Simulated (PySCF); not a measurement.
# C2H2BF2O+: NMR shifts, electronic excitations and K edges in gas and solvents, part 2 of 2

PySCF 2.14.0. Atoms count from 0. The steps go on from the part before.

## 6. TDDFT and polarisability: PBE0/def2-SVPD in benzene

The job: settings as JSON, then the geometry in Å.

```
{"job": {"kind": "uv", "xc": "PBE0", "basis": "def2-SVPD", "solvent": "benzene", "nstates": 6, "ntriplets": 0}, "charge": 1, "multiplicity": 1}
O      2.296538    -0.929141    -0.276380
C      1.401167    -0.288032    -0.086276
C      0.250647     0.491108     0.145720
B     -1.142519    -0.319320    -0.106646
F     -1.102901    -1.548439    -0.512639
F     -2.225160     0.340814     0.118789
H      0.286694     0.860800     1.191281
H      0.290542     1.373111    -0.526343
```

Method: TDDFT PBE0/def2-SVPD, vertical, IEF-PCM benzene (non-equilibrium linear response), core orbitals frozen in the response.

Log:

```text
coarse grid: 7760 points
cycle   1  E = -376.1817896853  dE =  1.217e+00  |g| = 8.300e-01  |ddm| = 3.953e+00
cycle   2  E = -375.7674906580  dE =  4.143e-01  |g| = 1.745e+00  |ddm| = 2.041e+00
cycle   3  E = -376.3142938968  dE = -5.468e-01  |g| = 2.373e-01  |ddm| = 1.323e+00
cycle   4  E = -376.3242289349  dE = -9.935e-03  |g| = 5.653e-02  |ddm| = 2.271e-01
cycle   5  E = -376.3247210020  dE = -4.921e-04  |g| = 1.532e-02  |ddm| = 5.512e-02
cycle   6  E = -376.3247672286  dE = -4.623e-05  |g| = 3.690e-03  |ddm| = 2.226e-02
cycle   7  E = -376.3247701723  dE = -2.944e-06  |g| = 6.646e-04  |ddm| = 4.898e-03
final grid: 78784 points
cycle   8  E = -376.3819516974  dE = -2.947e-05  |g| = 1.192e-02  |ddm| = 5.468e-02
cycle   9  E = -376.3818510714  dE =  1.006e-04  |g| = 2.605e-02  |ddm| = 2.702e-02
cycle  10  E = -376.3819791418  dE = -1.281e-04  |g| = 1.164e-03  |ddm| = 1.832e-02
cycle  11  E = -376.3819794496  dE = -3.078e-07  |g| = 1.628e-04  |ddm| = 1.504e-03
cycle  12  E = -376.3819794551  dE = -5.553e-09  |g| = 6.871e-05  |ddm| = 2.688e-04
cycle  13  E = -376.3819794559  dE = -7.878e-10  |g| = 2.018e-05  |ddm| = 7.613e-05
converged SCF energy = -376.3819794559

Static polarisability (au): isotropic 37.074, principal 27.246 33.266 50.711

Singlet excitations
state   eV       nm        f      main configurations
  1   7.3141    169.5   0.00068   H->L 0.97
  2   7.8986    157.0   0.10606   H->L+1 0.85, H-3->L 0.10
  3   8.7559    141.6   0.00305   H-3->L+1 0.80, H-2->L+1 0.12
  4   8.9919    137.9   0.00027   H-1->L 0.97
  5   9.0244    137.4   0.00784   H-1->L+1 0.94
  6   9.3471    132.6   0.01283   H->L+2 0.93
```

Wall time 16 s (1 thread of Arm Neoverse N1, shared host); peak memory 0.64 GiB.

Key values: HOMO -14.29 eV, LUMO -5.27 eV; lowest singlet 7.31 eV.

## 7. Ultraviolet spectrum: PBE0/def2-SVPD in dichloromethane

Same as in step 6 but for these lines:

```diff
@@ -1,2 +1,2 @@
-{"job": {"kind": "uv", "xc": "PBE0", "basis": "def2-SVPD", "solvent": "benzene", "nstates": 6, "ntriplets": 0}, "charge": 1, "multiplicity": 1}
+{"job": {"kind": "uv", "xc": "PBE0", "basis": "def2-SVPD", "solvent": "dichloromethane", "nstates": 6, "ntriplets": 0}, "charge": 1, "multiplicity": 1}
 O      2.296538    -0.929141    -0.276380
```

Level: TDDFT PBE0/def2-SVPD, vertical, IEF-PCM dichloromethane (non-equilibrium linear response), core orbitals frozen in the response.

Log:

```text
coarse grid: 7760 points
cycle   1  E = -376.2267562987  dE =  1.172e+00  |g| = 8.115e-01  |ddm| = 3.953e+00
cycle   2  E = -375.8669625585  dE =  3.598e-01  |g| = 1.647e+00  |ddm| = 1.981e+00
cycle   3  E = -376.3525951234  dE = -4.856e-01  |g| = 2.230e-01  |ddm| = 1.269e+00
cycle   4  E = -376.3612989879  dE = -8.704e-03  |g| = 5.052e-02  |ddm| = 2.085e-01
cycle   5  E = -376.3616860935  dE = -3.871e-04  |g| = 1.414e-02  |ddm| = 5.183e-02
cycle   6  E = -376.3617256511  dE = -3.956e-05  |g| = 3.241e-03  |ddm| = 2.071e-02
cycle   7  E = -376.3617279682  dE = -2.317e-06  |g| = 5.845e-04  |ddm| = 4.420e-03
final grid: 78784 points
cycle   8  E = -376.4189126323  dE = -3.056e-05  |g| = 1.165e-02  |ddm| = 5.471e-02
cycle   9  E = -376.4188234346  dE =  8.920e-05  |g| = 2.477e-02  |ddm| = 2.629e-02
cycle  10  E = -376.4189389407  dE = -1.155e-04  |g| = 1.118e-03  |ddm| = 1.761e-02
cycle  11  E = -376.4189392281  dE = -2.874e-07  |g| = 1.577e-04  |ddm| = 1.483e-03
cycle  12  E = -376.4189392333  dE = -5.229e-09  |g| = 6.238e-05  |ddm| = 2.518e-04
cycle  13  E = -376.4189392339  dE = -6.301e-10  |g| = 1.897e-05  |ddm| = 6.817e-05
converged SCF energy = -376.4189392339

Static polarisability (au): isotropic 40.081, principal 29.620 35.778 54.846

Singlet excitations
state   eV       nm        f      main configurations
  1   7.4435    166.6   0.00071   H->L 0.97
  2   7.9889    155.2   0.09567   H->L+1 0.83, H-2->L 0.14
  3   8.7184    142.2   0.00299   H-2->L+1 0.89
  4   9.3393    132.8   0.00781   H-1->L+1 0.68, H-1->L 0.17
  5   9.3489    132.6   0.00918   H->L+2 0.65, H-1->L 0.19, H-1->L+1 0.12
  6   9.3691    132.3   0.00642   H-1->L 0.61, H->L+2 0.28
```

It took 16 s on 1 thread of Arm Neoverse N1, shared host; peak memory 0.64 GiB.

In short: HOMO -12.63 eV, LUMO -3.44 eV; lowest singlet 7.44 eV.

## 8. K-edge absorption: BHandHLYP/aug-pcX-1+pcseg-1

Same as in step 7 but for these lines:

```diff
@@ -1,2 +1,2 @@
-{"job": {"kind": "uv", "xc": "PBE0", "basis": "def2-SVPD", "solvent": "dichloromethane", "nstates": 6, "ntriplets": 0}, "charge": 1, "multiplicity": 1}
+{"job": {"kind": "xas", "xc": "BHandHLYP", "basis": {"default": "aug-pcX-1", "H": "pcseg-1"}}, "charge": 1, "multiplicity": 1}
 O      2.296538    -0.929141    -0.276380
```

Method: core-valence-separated TDA BHandHLYP/aug-pcX-1 H:pcseg-1, K edges, non-relativistic, gas phase.

Log:

```text
coarse grid: 7760 points
cycle   1  E = -376.5669003561  dE =  1.386e+00  |g| = 9.283e-01  |ddm| = 3.354e+00
cycle   2  E = -376.3679360648  dE =  1.990e-01  |g| = 1.498e+00  |ddm| = 1.547e+00
cycle   3  E = -376.7418501313  dE = -3.739e-01  |g| = 1.896e-01  |ddm| = 8.944e-01
cycle   4  E = -376.7470006107  dE = -5.150e-03  |g| = 6.779e-02  |ddm| = 1.368e-01
cycle   5  E = -376.7476636191  dE = -6.630e-04  |g| = 1.292e-02  |ddm| = 4.959e-02
cycle   6  E = -376.7476922465  dE = -2.863e-05  |g| = 2.628e-03  |ddm| = 1.457e-02
cycle   7  E = -376.7476936850  dE = -1.439e-06  |g| = 8.378e-04  |ddm| = 2.870e-03
final grid: 78784 points
cycle   8  E = -376.7761170775  dE = -9.900e-05  |g| = 3.547e-03  |ddm| = 2.923e-02
cycle   9  E = -376.7761161660  dE =  9.115e-07  |g| = 3.869e-03  |ddm| = 4.131e-03
cycle  10  E = -376.7761187054  dE = -2.539e-06  |g| = 1.051e-03  |ddm| = 2.672e-03
cycle  11  E = -376.7761188794  dE = -1.740e-07  |g| = 3.085e-04  |ddm| = 6.787e-04
cycle  12  E = -376.7761188974  dE = -1.796e-08  |g| = 3.421e-05  |ddm| = 2.235e-04
cycle  13  E = -376.7761188976  dE = -2.093e-10  |g| = 1.880e-05  |ddm| = 4.411e-05
converged SCF energy = -376.7761188976

B K edge
   eV          f      from atoms
  190.302   0.10208   B3
  192.046   0.01664   B3
  192.614   0.00000   B3
  194.427   0.00049   B3
  196.378   0.00415   B3
  196.638   0.01695   B3
  196.883   0.00111   B3
  197.155   0.00021   B3

C K edge
   eV          f      from atoms
  284.777   0.00035   C2
  284.866   0.00238   C2
  285.058   0.08838   C1
  285.203   0.08892   C1
  287.332   0.02748   C2
  287.445   0.00486   C2
  288.102   0.04325   C2
  288.971   0.04834   C2
  290.007   0.03504   C2
  290.597   0.00116   C2
  291.012   0.00916   C2
  291.427   0.00014   C1

O K edge
   eV          f      from atoms
  531.612   0.05011   O0
  531.827   0.04869   O0
  537.750   0.00862   O0
  539.604   0.00005   O0
  540.749   0.00156   O0
  540.815   0.00158   O0
  540.985   0.00327   O0
  541.007   0.01644   O0

F K edge
   eV          f      from atoms
  684.847   0.01950   F5
  684.912   0.01975   F4
  685.455   0.00063   F4
  685.530   0.00427   F5
  685.601   0.00025   F4
  685.854   0.00008   F5
  687.159   0.00382   F4
  687.348   0.00215   F5
  689.037   0.00066   F5
  689.071   0.00595   F4
  689.270   0.00840   F5
  689.670   0.00102   F5
```

Wall time 22 s (1 thread of Arm Neoverse N1, shared host); peak memory 0.82 GiB.

## 9. Run by run: NMR shifts

Shifts (ppm), means over like atoms, with basis size and wall time:

```tsv
run	C1	C2	H6	O0	B3	F4	functions	time
PBE0/pcSseg-1 in benzene	161.7	1.8	4.22	361.8	21.0	-45.7	112	11 s
PBE0/pcSseg-1 in dichloromethane	162.9	2.7	4.41	358.3	21.7	-51.1	112	8.8 s
```

The continuum's effect on the ground state:

```tsv
solvent	ε	polarisation energy (Eh)
benzene	2.27	-0.0597
dichloromethane	8.93	-0.0980
```

## 10. Run by run: electronic excitations

Excitations and ground-state properties, with basis size and wall time:

```tsv
run	lowest singlet (eV)	brightest (eV)	f	gap (eV)	α (Å³)	functions	time
PBE0/def2-SVPD	7.14	7.79	0.087	8.80	5.03	145	19 s
PBE0/def2-SVPD in benzene	7.31	7.90	0.106	9.02	5.49	145	16 s
PBE0/def2-SVPD in dichloromethane	7.44	7.99	0.096	9.19	5.94	145	16 s
```

The continuum's effect on the ground state:

```tsv
solvent	ε	polarisation energy (Eh)
benzene	2.27	-0.0596
dichloromethane	8.93	-0.0980
```

## 11. Outcome

What follows sums up all 2 parts.

```
                                                                          quantity                                                  value
                                                                       point group                                                     Cs
                                              rotational constants (main isotopes)                                   8.62, 2.10, 1.70 GHz
                                   ¹³C shifts against TMS (PBE0/pcSseg-1, benzene)                                         161.7, 1.8 ppm
   ¹H shifts against TMS (PBE0/pcSseg-1, benzene, means over atoms taken as alike)                                               4.22 ppm
                                   ¹⁷O shifts against H2O (PBE0/pcSseg-1, benzene)                                              361.8 ppm
                              ¹¹B shifts against BF3·OEt2 (PBE0/pcSseg-1, benzene)                                               21.0 ppm
¹⁹F shifts against CFCl3 (PBE0/pcSseg-1, benzene, means over atoms taken as alike)                                              -45.7 ppm
                                                   lowest singlet (PBE0/def2-SVPD)                            7.14 eV (174 nm), f = 0.000
                                          brightest single state of those computed                            state 2, 7.79 eV, f = 0.087
                                                                          B K edge  first line 190.30 eV, strongest 190.30 eV (f = 0.102)
                                                                          C K edge  first line 284.78 eV, strongest 285.20 eV (f = 0.089)
                                                                          O K edge  first line 531.61 eV, strongest 531.61 eV (f = 0.050)
                                                          range of the shift of F4                                     -51.1 to -45.7 ppm
                                                       range of the lowest singlet                                        7.14 to 7.44 eV
```

In words: Over 10 steps the energy fell by 0.127 eV; of the close pairs, O0–C1 changed most, 1.148 to 1.118 Å. No frequency check was run at this level, so the end point may be a saddle. At PBE0/pcSseg-1: The widest tensor belongs to O0: span 576 ppm, with a paramagnetic part of -420 ppm. The first singlet state (HOMO→LUMO 0.97) lies at 7.14 eV and is dark; of the 6 states computed, the strongest absorption comes from state 2 at 7.79 eV. At the B edge the strongest single line lifts a 1s electron of B3 into LUMO+3 (weight 0.89), and it is the first line. At the C edge the strongest single line lifts a 1s electron of C1 into LUMO+1 (weight 0.95), 0.4 eV above the first line. At the O edge the strongest single line lifts a 1s electron of O0 into LUMO (weight 0.95), and it is the first line. Absolute edge energies from this method are off by several eV; spacings are better. Across the 2 runs the shift of F4 (with its like atoms) moves most, between -51.1 (PBE0/pcSseg-1 in dichloromethane) and -45.7 ppm (PBE0/pcSseg-1 in benzene). The continuum holds electrostatics alone: no hydrogen bonds to the solvent, and the gas-phase geometry is kept. The lowest singlet runs from 7.14 eV (PBE0/def2-SVPD) to 7.44 eV (PBE0/def2-SVPD in dichloromethane), while the orbital gap spans 8.80 to 9.19 eV. The lowest state need not be the same one in every run.
